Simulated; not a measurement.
**AcSi3 (AuCu3 type): from the first guess to the electronic structure**

Task: find the zero-pressure cell of AcSi3 (AuCu3 type) and describe its electrons. The cell was built by placing the elements on the sites of a structure type; the runs don't test whether it is the stable form.

Program: an electronic-structure code. Level of theory: DFT LDA, scalar-relativistic, plane waves, PAW. These are calculated values, not measurements.

### Step 1. The system as given

It takes space group Pm-3m (No. 221, cubic). The conventional cell has a = 4.576 Å, b = 4.576 Å, c = 4.576 Å, α = 90.00°, β = 90.00°, γ = 90.00°. Ac (site symmetry m-3m) has 12 Si at 3.24 Å as nearest neighbours. Around Si (site symmetry 4/mmm) lie 4 Ac at 3.24 Å and 8 Si at 3.24 Å.

As a file:

```
Ac Si
1.0
     4.57560    0.00000    0.00000
     0.00000    4.57560    0.00000
     0.00000    0.00000    4.57560
Ac Si
1 3
Cartesian
  0.0000 0.0000 0.0000
  0.0000 2.2878 2.2878
  2.2878 2.2878 0.0000
  2.2878 0.0000 2.2878
```

### Step 2. At the starting volume

File input.yaml:

```yaml
crystal:
  lattice:
    - [4.5755953917, 0.0, 0.0]
    - [0.0, 4.5755953917, 0.0]
    - [0.0, 0.0, 4.5755953917]
  atoms:
    - { symbol: Ac, position: [0.0, 0.0, 0.0] }
    - { symbol: Si, position: [0.0, 0.5, 0.5] }
    - { symbol: Si, position: [0.5, 0.5, 0.0] }
    - { symbol: Si, position: [0.5, 0.0, 0.5] }
basis:
  ecutwfc: 600
  ecutrho_ratio: 5
kpoints:
  mp_grid: { grid: [8, 8, 8] }
hamiltonian:
  xc: lda
scf:
  occupations: { method: gaussian, width: 0.05 }
output:
  forces: true
  stress: true
  eigenvalues: true
```

Standard output (excerpt; [...] marks lines left out):

```text
Warning: RAYON_NUM_THREADS=4 ignored (pool sized by the plan → 4); use --threads N
[...]
Pseudopotentials: kind: paw
Pseudopotential: Ac, paw, valence charge 21, recommended cutoff 590 eV (normal), Ac.paw
Pseudopotential: Si, paw, valence charge 4, recommended cutoff 420 eV (normal), Si.paw
Functional definition: SPW92
[...]
Crystal: 4 atoms, lattice volume = 95.795 Å³
Basis set: ecut = 600 eV, 3191 PW (Γ)
Bands: 21, of which v1, the nominal top of the filled ones, is band 17 counted from 1 (16 counted from 0)
Symmetry: 48 space group operations
Space group: Pm-3m (ITA 221), of the structure as read, at distance tolerance 4.6e-5 Å
k-points: 35 of 512
[...]
SCF iter   1: F=—  HF=-17502.649623 eV  |F-HF|=—  |Δ(HF+E_count)|=         —  Δρ=2.71e-2  dr2=2.18e0  ethr=3.10e-3  ⟨swp⟩=11.3  Hψ=4956  notcnv=0
[...]
SCF iter   7: F=-17501.986312 eV  HF=-17501.986312 eV  |F-HF|=1.19e-8  |Δ(HF+E_count)|=   1.77e-7  Δρ=4.04e-6  dr2=2.09e-8  ethr=3.03e-10  ⟨swp⟩=11.1  Hψ=4651  notcnv=0
[...]
SCF converged after 7 iterations
Free energy (F): -17501.986312 eV
[...]
E sigma→0 (E₀):  -17501.984774 eV
Entropy (-TS):   -0.003077 eV (-0.769 meV/atom)
Fermi energy:    9.756870 eV
[...]
--- Forces (eV/Å), atoms counted from 1 ---
  atom   1  Ac     0.00000000     0.00000000     0.00000000
  atom   2  Si    -0.00000000     0.00000000     0.00000000
  atom   3  Si    -0.00000000     0.00000000    -0.00000000
  atom   4  Si    -0.00000000    -0.00000000     0.00000000
[...]
--- Stress (GPa, compression-positive) ---
       -8.261776      -0.000000       0.000000
        0.000000      -8.261776       0.000000
        0.000000       0.000000      -8.261776
  P = ⅓ Tr σ = -8.2618 GPa (-82.618 kbar)
--- Band table (eV; the first three rows and the last of 35) ---
  k-point 0: bands = ["-63.7945", "-63.7945", "-63.7908", "-63.7908", "-63.7908", "-24.8460", "-4.6595", "-4.6595", "-4.6595", "-0.2073", "4.2580", "4.2580", "7.6543", "7.6543", "7.6543", "10.5109", "10.5109", "10.5109", "11.8330", "11.8330", "11.8330"]
[...]
```

Wall time 4.9 s (4 threads of an Arm CPU, shared host); peak memory 0.66 GiB.

In short: volume 23.949 Å³/atom, pressure -8.26 GPa, no gap.

### Step 3. Next volume: 22.751 Å³/atom

Edit input.yaml of step 2 so:

```diff
@@ -2,5 +2,5 @@
   lattice:
-    - [4.5755953917, 0.0, 0.0]
-    - [0.0, 4.5755953917, 0.0]
-    - [0.0, 0.0, 4.5755953917]
+    - [4.4980279425, 0.0, 0.0]
+    - [0.0, 4.4980279425, 0.0]
+    - [0.0, 0.0, 4.4980279425]
   atoms:
```

Standard output (excerpt; [...] marks lines left out):

```text
Warning: RAYON_NUM_THREADS=4 ignored (pool sized by the plan → 4); use --threads N
[...]
[... 4 set-up lines as earlier in the session ...]
[...]
Crystal: 4 atoms, lattice volume = 91.005 Å³
Basis set: ecut = 600 eV, 2969 PW (Γ)
Bands: 21, of which v1, the nominal top of the filled ones, is band 17 counted from 1 (16 counted from 0)
[... 1 set-up line as earlier in the session ...]
Space group: Pm-3m (ITA 221), of the structure as read, at distance tolerance 4.5e-5 Å
k-points: 35 of 512
[...]
SCF iter   1: F=—  HF=-17502.912291 eV  |F-HF|=—  |Δ(HF+E_count)|=         —  Δρ=2.85e-2  dr2=2.31e0  ethr=3.10e-3  ⟨swp⟩=11.3  Hψ=4933  notcnv=0
[...]
SCF iter   7: F=-17502.199212 eV  HF=-17502.199212 eV  |F-HF|=1.18e-8  |Δ(HF+E_count)|=   1.23e-7  Δρ=3.66e-6  dr2=2.00e-8  ethr=3.03e-10  ⟨swp⟩=11.2  Hψ=4590  notcnv=0
[...]
SCF converged after 7 iterations
Free energy (F): -17502.199212 eV
[...]
E sigma→0 (E₀):  -17502.197659 eV
Entropy (-TS):   -0.003106 eV (-0.776 meV/atom)
Fermi energy:    10.402642 eV
[...]
--- Forces (eV/Å), atoms counted from 1 ---
  atom   1  Ac     0.00000000     0.00000000    -0.00000000
  atom   2  Si    -0.00000000     0.00000000     0.00000000
  atom   3  Si    -0.00000000     0.00000000    -0.00000000
  atom   4  Si    -0.00000000     0.00000000     0.00000000
[...]
--- Stress (GPa, compression-positive) ---
       -5.855386       0.000000       0.000000
        0.000000      -5.855386       0.000000
        0.000000       0.000000      -5.855386
  P = ⅓ Tr σ = -5.8554 GPa (-58.554 kbar)
--- Band table (eV; the first three rows and the last of 35) ---
  k-point 0: bands = ["-62.9088", "-62.9088", "-62.9052", "-62.9052", "-62.9052", "-24.0153", "-3.8942", "-3.8942", "-3.8942", "0.2042", "4.9053", "4.9053", "8.2578", "8.2578", "8.2578", "11.1735", "11.1735", "11.1735", "12.4930", "12.4930", "12.4930"]
[...]
```

It took 4.6 s on 4 threads of an Arm CPU, shared host; peak memory 0.64 GiB.

Result: volume 22.751 Å³/atom, pressure -5.86 GPa, a metal on this mesh.

### Step 4. Stepping to 21.614 Å³/atom

Edit input.yaml of step 3 so:

```diff
@@ -2,5 +2,5 @@
   lattice:
-    - [4.4980279425, 0.0, 0.0]
-    - [0.0, 4.4980279425, 0.0]
-    - [0.0, 0.0, 4.4980279425]
+    - [4.4217754499, 0.0, 0.0]
+    - [0.0, 4.4217754499, 0.0]
+    - [0.0, 0.0, 4.4217754499]
   atoms:
```

Standard output (excerpt; [...] marks lines left out):

```text
Warning: RAYON_NUM_THREADS=4 ignored (pool sized by the plan → 4); use --threads N
[...]
[... 4 set-up lines as earlier in the session ...]
[...]
Crystal: 4 atoms, lattice volume = 86.455 Å³
Basis set: ecut = 600 eV, 2897 PW (Γ)
Bands: 21, of which v1, the nominal top of the filled ones, is band 17 counted from 1 (16 counted from 0)
[... 1 set-up line as earlier in the session ...]
Space group: Pm-3m (ITA 221), of the structure as read, at distance tolerance 4.4e-5 Å
k-points: 35 of 512
[...]
SCF iter   1: F=—  HF=-17503.084158 eV  |F-HF|=—  |Δ(HF+E_count)|=         —  Δρ=3.00e-2  dr2=2.43e0  ethr=3.10e-3  ⟨swp⟩=11.4  Hψ=4945  notcnv=0
[...]
SCF iter   7: F=-17502.324227 eV  HF=-17502.324227 eV  |F-HF|=3.91e-9  |Δ(HF+E_count)|=   2.08e-8  Δρ=3.45e-6  dr2=1.02e-8  ethr=3.03e-10  ⟨swp⟩=10.8  Hψ=4416  notcnv=0
[...]
SCF converged after 7 iterations
Free energy (F): -17502.324227 eV
[...]
E sigma→0 (E₀):  -17502.322167 eV
Entropy (-TS):   -0.004119 eV (-1.030 meV/atom)
Fermi energy:    11.067731 eV
[...]
--- Forces (eV/Å), atoms counted from 1 ---
  atom   1  Ac    -0.00000000     0.00000000     0.00000000
  atom   2  Si     0.00000000     0.00000000     0.00000000
  atom   3  Si     0.00000000     0.00000000     0.00000000
  atom   4  Si    -0.00000000     0.00000000     0.00000000
[...]
--- Stress (GPa, compression-positive) ---
       -2.817134       0.000000       0.000000
        0.000000      -2.817134       0.000000
        0.000000       0.000000      -2.817134
  P = ⅓ Tr σ = -2.8171 GPa (-28.171 kbar)
--- Band table (eV; the first three rows and the last of 35) ---
  k-point 0: bands = ["-61.9994", "-61.9994", "-61.9958", "-61.9958", "-61.9958", "-23.1673", "-3.1166", "-3.1166", "-3.1166", "0.6416", "5.5726", "5.5726", "8.8986", "8.8986", "8.8986", "11.8621", "11.8621", "11.8621", "13.1746", "13.1746", "13.1746"]
[...]
```

It took 4.5 s on 4 threads of an Arm CPU, shared host; peak memory 0.62 GiB.

Result: volume 21.614 Å³/atom, pressure -2.82 GPa, no gap.

### Step 5. Next volume: 20.790 Å³/atom

Edit input.yaml of step 4 so:

```diff
@@ -2,5 +2,5 @@
   lattice:
-    - [4.4217754499, 0.0, 0.0]
-    - [0.0, 4.4217754499, 0.0]
-    - [0.0, 0.0, 4.4217754499]
+    - [4.3648612232, 0.0, 0.0]
+    - [0.0, 4.3648612232, 0.0]
+    - [0.0, 0.0, 4.3648612232]
   atoms:
```

Standard output (excerpt; [...] marks lines left out):

```text
Warning: RAYON_NUM_THREADS=4 ignored (pool sized by the plan → 4); use --threads N
[...]
[... 4 set-up lines as earlier in the session ...]
[...]
Crystal: 4 atoms, lattice volume = 83.159 Å³
Basis set: ecut = 600 eV, 2777 PW (Γ)
Bands: 21, of which v1, the nominal top of the filled ones, is band 17 counted from 1 (16 counted from 0)
[... 2 set-up lines as earlier in the session ...]
k-points: 35 of 512
[...]
SCF iter   1: F=—  HF=-17503.146464 eV  |F-HF|=—  |Δ(HF+E_count)|=         —  Δρ=3.12e-2  dr2=2.52e0  ethr=3.10e-3  ⟨swp⟩=11.1  Hψ=4868  notcnv=0
[...]
SCF iter   7: F=-17502.354737 eV  HF=-17502.354737 eV  |F-HF|=1.96e-9  |Δ(HF+E_count)|=   4.54e-8  Δρ=3.20e-6  dr2=6.86e-9  ethr=3.03e-10  ⟨swp⟩=10.7  Hψ=4497  notcnv=0
[...]
SCF converged after 7 iterations
Free energy (F): -17502.354737 eV
[...]
E sigma→0 (E₀):  -17502.352716 eV
Entropy (-TS):   -0.004044 eV (-1.011 meV/atom)
Fermi energy:    11.596366 eV
[...]
--- Forces (eV/Å), atoms counted from 1 ---
  atom   1  Ac    -0.00000000    -0.00000000     0.00000000
  atom   2  Si    -0.00000000     0.00000000    -0.00000000
  atom   3  Si    -0.00000000     0.00000000     0.00000000
  atom   4  Si    -0.00000000     0.00000000    -0.00000000
[...]
--- Stress (GPa, compression-positive) ---
       -0.055953       0.000000      -0.000000
        0.000000      -0.055953       0.000000
        0.000000       0.000000      -0.055953
  P = ⅓ Tr σ = -0.0560 GPa (-0.560 kbar)
--- Band table (eV; the first three rows and the last of 35) ---
  k-point 0: bands = ["-61.2928", "-61.2928", "-61.2891", "-61.2891", "-61.2891", "-22.5121", "-2.5179", "-2.5179", "-2.5179", "0.9911", "6.0914", "6.0914", "9.4097", "9.4097", "9.4097", "12.4020", "12.4020", "12.4020", "13.7068", "13.7068", "13.7068"]
[...]
```

It took 4.3 s on 4 threads of an Arm CPU, shared host; peak memory 0.61 GiB.

In short: volume 20.790 Å³/atom, pressure -0.06 GPa, metallic.

### Step 6. The volume search in one table

| step | level | mesh | relaxed | volume (Å³/atom) | pressure (GPa) |
| --- | --- | --- | --- | --- | --- |
| 2 | LDA | 8×8×8 | nothing | 23.949 | -8.26 |
| 3 | LDA | 8×8×8 | nothing | 22.751 | -5.86 |
| 4 | LDA | 8×8×8 | nothing | 21.614 | -2.82 |
| 5 | LDA | 8×8×8 | nothing | 20.790 | -0.06 |

How the cell compares, before and after:

| cell as typed | before | after | change |
| --- | --- | --- | --- |
| a (Å) | 4.576 | 4.365 | -4.6 % |
| b (Å) | 4.576 | 4.365 | -4.6 % |
| c (Å) | 4.576 | 4.365 | -4.6 % |
| volume (Å³/atom) | 23.949 | 20.790 | -13.2 % |
| shortest distance (Å) | 3.235 | 3.086 | -4.6 % |
| space group | Pm-3m | Pm-3m | same |

### Step 7. Bands and density of states at the final cell

Edit input.yaml of step 5 so:

```diff
@@ -15,2 +15,7 @@
   mp_grid: { grid: [8, 8, 8] }
+  band_path:
+    path:
+      - [[0.0, 0.0, 0.0], [0.0, 0.5, 0.0], [0.5, 0.5, 0.0], [0.0, 0.0, 0.0], [0.5, 0.5, 0.5], [0.0, 0.5, 0.0]]
+      - [[0.5, 0.5, 0.5], [0.5, 0.5, 0.0]]
+    npoints: 14
 hamiltonian:
@@ -23 +28,5 @@
   eigenvalues: true
+  populations: true
+  hubbard: { sites: [{ species: Ac, l: f }] }
+  dos: { projected: true, de: 0.02, nscf_kmesh: { grid: [12, 12, 12] } }
+  bader: false
```

Standard output:

```text
Warning: RAYON_NUM_THREADS=4 ignored (pool sized by the plan → 4); use --threads N
Ac: projections on atomic orbitals take those of the free atom [Xe 4f14] 5d10 5f0 6s2 6p6 6d1 7s2, of charge +0.00 (hamiltonian.pseudopotentials.projection_atoms); the dataset's partial waves leave at most 8.6e-6 of an orbital's norm unspanned inside its sphere
Engine: dft, aarch64-unknown-linux-gnu
[... 4 set-up lines as earlier in the session ...]
  exchange = slater_x
  correlation = pw_c
Crystal: 4 atoms, lattice volume = 83.159 Å³
Basis set: ecut = 600 eV, 2777 PW (Γ)
Bands: 21, of which v1, the nominal top of the filled ones, is band 17 counted from 1 (16 counted from 0)
[... 2 set-up lines as earlier in the session ...]
k-points: 35 of 512
Non-local potential: Ac, projectors of the file, l = 0: 3, l = 1: 3, l = 2: 3, l = 3: 3
Non-local potential: Si, projectors of the file, l = 0: 2, l = 1: 2, l = 2: 2
PAW form: soft (Blöchl's): semilocal exchange-correlation on the pseudo side does not see the compensation charge
PAW frozen core: Ac, regenerated for the run's functional, and the local potential with it (the file was generated under x = pbe(κ = 0.804, μ = 0.2195149727645171), c = pbe(β = 0.06672455060314922))
PAW frozen core: Si, regenerated for the run's functional, and the local potential with it (the file was generated under x = pbe(κ = 0.804, μ = 0.2195149727645171), c = pbe(β = 0.06672455060314922))
PAW one-centre angular grid: Ac, 590 points (default); XC on 64 Gauss nodes
PAW one-centre angular grid: Si, 110 points (default); XC on 64 Gauss nodes
Initial density: superposition of atomic densities (chi_scale 0.1, normalization cell, long waves kept (reshape's long-wave potential 0.00 eV rms))
Initial wavefunctions: pseudopotential atomic-orbital guess
Functional: x = slater, c = lda
SCF iter   1: F=—  HF=-17503.146464 eV  |F-HF|=—  |Δ(HF+E_count)|=         —  Δρ=3.12e-2  dr2=2.52e0  ethr=3.10e-3  ⟨swp⟩=11.1  Hψ=4868  notcnv=0
preconditioner: auto → Resta (q_TF=auto, 2.339 Å⁻¹)  ε∞=5.0  [insulator: Δε(μ)=0.122 eV  Ē_g=9.293 eV  σ=0.050 eV  W_gap=0.73  n_scr=18 (ndim 8)  ℏωp=18.7 eV  f_vac=0.000  D(μ)=1.40/eV (n_scr^D=6)  ε∞_Penn≈5.0]
SCF iter   2: F=—  HF=-17502.495324 eV  |F-HF|=—  |Δ(HF+E_count)|=   6.51e-1  Δρ=1.38e-2  dr2=4.44e-1  ethr=3.10e-3  ⟨swp⟩=3.1  Hψ=1492  notcnv=0  defer=16
preconditioner: auto → Kerker (q_TF=auto, 2.339 Å⁻¹)  [metal: Δε(μ)=0.024 eV  Ē_g=9.218 eV  σ=0.050 eV  W_gap=0.26  n_scr=18 (ndim 8)  ℏωp=18.7 eV  f_vac=0.000  D(μ)=4.38/eV (n_scr^D=32)]
SCF iter   3: F=—  HF=-17502.355384 eV  |F-HF|=—  |Δ(HF+E_count)|=   1.40e-1  Δρ=2.23e-3  dr2=4.47e-3  ethr=1.34e-3  ⟨swp⟩=3.3  Hψ=1261  notcnv=0  defer=16
SCF iter   4: F=—  HF=-17502.354822 eV  |F-HF|=—  |Δ(HF+E_count)|=   5.62e-4  Δρ=5.93e-4  dr2=4.46e-4  ethr=1.35e-5  ⟨swp⟩=2.1  Hψ=1101  notcnv=0  defer=16
SCF iter   5: F=—  HF=-17502.354737 eV  |F-HF|=—  |Δ(HF+E_count)|=   8.48e-5  Δρ=9.29e-5  dr2=8.86e-6  ethr=1.35e-6  ⟨swp⟩=2.6  Hψ=1065  notcnv=0  defer=16
SCF iter   6: F=—  HF=-17502.354737 eV  |F-HF|=—  |Δ(HF+E_count)|=   4.13e-7  Δρ=1.42e-5  dr2=2.41e-7  ethr=2.69e-8  ⟨swp⟩=2.0  Hψ=956  notcnv=0  defer=16
SCF iter   7: F=-17502.354737 eV  HF=-17502.354737 eV  |F-HF|=1.96e-9  |Δ(HF+E_count)|=   4.54e-8  Δρ=3.20e-6  dr2=6.86e-9  ethr=3.03e-10  ⟨swp⟩=10.7  Hψ=4497  notcnv=0
SCF 1 converged in 7 iterations: F = -17502.354737 eV  dr2 = 6.86e-9
NSCF: frozen V_eff on 86 k-points
NSCF: frozen V_eff on 84 k-points
SCF converged after 7 iterations
Free energy (F): -17502.354737 eV
Harris-Foulkes:  -17502.354737 eV  (|F-HF|=1.96e-9)
Internal energy: -17502.350694 eV  (E = F + TS)
E sigma→0 (E₀):  -17502.352716 eV
Entropy (-TS):   -0.004044 eV (-1.011 meV/atom)
Fermi energy:    11.596366 eV
--- Per-component energies (eV) ---
  E_band       = -560.977451
  E_kinetic    = 519.672234
  E_local      = -3702.460952  (includes V_loc(G=0)·N_el)
  E_nonlocal   = 720.103727
  E_hartree    = 1359.005976
  E_xc         = -780.126396
  E_vxc        = -369.591403  (∫ρ·V_xc dr)
  E_paw        = -12754.063513  (= ΣΔE_a)
  E_vpaw       = -446.712066  (= ΣTr[D̂ρ^β])
  E_aug_tail   = 0.000645  (compensation charges beyond the density's cutoff)
  E_ewald      = -2865.095005
  E_core_change = 0.612589  (= ΣΔE_core)
  E_smearing   = -0.004044  (= −TS)
  E_closure    = 0.000000  (closes the sum)
  Σ components = -17502.354737   (vs F -17502.354737, Δ=0.00e0)
--- Forces (eV/Å), atoms counted from 1 ---
  atom   1  Ac    -0.00000000     0.00000000     0.00000000
  atom   2  Si     0.00000000     0.00000000    -0.00000000
  atom   3  Si     0.00000000    -0.00000000    -0.00000000
  atom   4  Si    -0.00000000    -0.00000000     0.00000000
  max |Σ_I F_I| component: 1.46e-30 eV/Å
--- Stress (GPa, compression-positive) ---
       -0.055953       0.000000       0.000000
        0.000000      -0.055953       0.000000
        0.000000       0.000000      -0.055953
  P = ⅓ Tr σ = -0.0560 GPa (-0.560 kbar)
--- Band table (eV; the first three rows and the last of 35) ---
  k-point 0: bands = ["-61.2928", "-61.2928", "-61.2891", "-61.2891", "-61.2891", "-22.5121", "-2.5179", "-2.5179", "-2.5179", "0.9911", "6.0914", "6.0914", "9.4097", "9.4097", "9.4097", "12.4020", "12.4020", "12.4020", "13.7068", "13.7068", "13.7068"]
  k-point 1: bands = ["-61.2928", "-61.2928", "-61.2891", "-61.2891", "-61.2891", "-22.5100", "-2.6682", "-2.5057", "-2.5057", "1.2292", "5.9195", "6.1855", "9.3078", "9.3078", "9.4475", "11.6221", "11.9551", "11.9551", "13.7856", "14.3455", "14.5409"]
  k-point 2: bands = ["-61.2928", "-61.2927", "-61.2891", "-61.2891", "-61.2891", "-22.5048", "-2.9804", "-2.4759", "-2.4759", "1.8213", "5.3391", "6.4536", "9.0256", "9.0256", "9.9155", "10.4608", "11.6126", "11.6126", "14.0085", "14.6429", "15.4373"]
  k-point 34: bands = ["-61.2927", "-61.2927", "-61.2892", "-61.2892", "-61.2892", "-22.4707", "-2.9197", "-2.9197", "-2.9197", "4.1607", "4.1607", "4.1607", "6.6237", "10.0662", "10.0662", "10.0662", "14.6111", "15.4036", "15.4036", "15.4036", "16.8105"]
--- Löwdin populations: 4 sites ---
  site symbol       q [e]
     0     Ac     21.8506
     1     Si      3.6779
     2     Si      3.6779
     3     Si      3.6779
  spilling = 0.003504 (of n_electrons = 33.000000)
--- Occupation matrices: 1 shell (Löwdin-built; ε = 2.00e-2, provisional) ---
  Ac0 f_5F: site group Oh (m-3m)
  Ac0 f_5F -      Tr n = 0.3716  λ = 0.040 0.040 0.040 0.052 0.066 0.066 0.066  [7× z3 0.14 (T1u 0.43) T1u(0.43)]
  Tr n, λ and their labels are of the run-group-symmetrised matrices; stabiliser: 96 of 96 elements of G0×{1,Θ} (closed), max defect 3.0e-16 at τ = 4.2e-3
```

It took 12 s on 4 threads of an Arm CPU, shared host; peak memory 0.64 GiB.

Result: volume 20.790 Å³/atom, pressure -0.06 GPa, no gap.

Band energies at the corners of the path (eV from the Fermi level), the three nearest on each side:

| point | filled | empty |
| --- | --- | --- |
| Γ | -2.19 -2.19 -2.19 | 0.81 0.81 0.81 |
| X | -3.00 -3.00 -2.51 | 0.03 0.03 0.76 |
| M | -1.80 -0.69 -0.58 | 0.81 0.81 |
| R | -1.53 -1.53 -1.53 |  |

Empty levels over 2.1 eV, where the set of bands solved is no longer complete, are left out.

Bands that cross the Fermi level on the path (counted from 0), with the number of crossings: 15: 6, 16: 13, 17: 2.

The density of states, summed over windows 1 eV wide (Fermi level at zero):

| from | to | total | Si 3p | Ac 6d | Si 3s | Ac 5f |
| --- | --- | --- | --- | --- | --- | --- |
| -7 | -6 | 2.21 | 0.27 | 0.38 | 1.28 | 0.10 |
| -6 | -5 | 1.10 | 0.10 | 0.21 | 0.68 | 0.06 |
| -5 | -4 | 0.18 | 0.09 | 0.02 | 0.04 | 0.01 |
| -4 | -3 | 1.34 | 0.86 | 0.19 | 0.10 | 0.06 |
| -3 | -2 | 2.65 | 1.65 | 0.67 | 0.12 | 0.08 |
| -2 | -1 | 3.00 | 1.85 | 0.65 | 0.18 | 0.15 |
| -1 | 0 | 1.73 | 1.04 | 0.27 | 0.15 | 0.19 |
| 0 | 1 | 2.33 | 1.40 | 0.29 | 0.18 | 0.35 |
| 1 | 2 | 1.78 | 1.08 | 0.21 | 0.13 | 0.26 |

Below -7 eV the file holds 2.6 more states, down to its end at -10 eV.

The shells' filling, with natural orbitals sorted by occupation:

| shell | channel | electrons | over 0.8 | 0.2 to 0.8 | under 0.2 |
| --- | --- | --- | --- | --- | --- |
| Ac 5f (atom 1) | each spin | 0.37 | 0 | 0 | 7 |

### Step 8. Outcome

| quantity | value |
| --- | --- |
| space group | Pm-3m (No. 221) |
| conventional cell | a = 4.365 Å, b = 4.365 Å, c = 4.365 Å, α = 90.00°, β = 90.00°, γ = 90.00° |
| volume | 20.790 Å³/atom |
| pressure | -0.06 GPa |
| gap | none (metal) |
| states at the Fermi level | about 2.1 (mean within 0.5 eV; 3.1 at the level itself) per eV per cell |

**Reading.** From the first run shown, the volume went from 23.95 to 20.79 Å³/atom (-13.2 %) in 4 runs, where the pressure is zero within 0.06 GPa. Bands cross the Fermi level, so it is a metal at this level; the largest share of the states at the Fermi level is Si 3p (62 % of the projected weight). Spin–orbit coupling is left out, though the cell holds Ac; in elements this heavy it can shift levels and gaps by tenths of an eV.
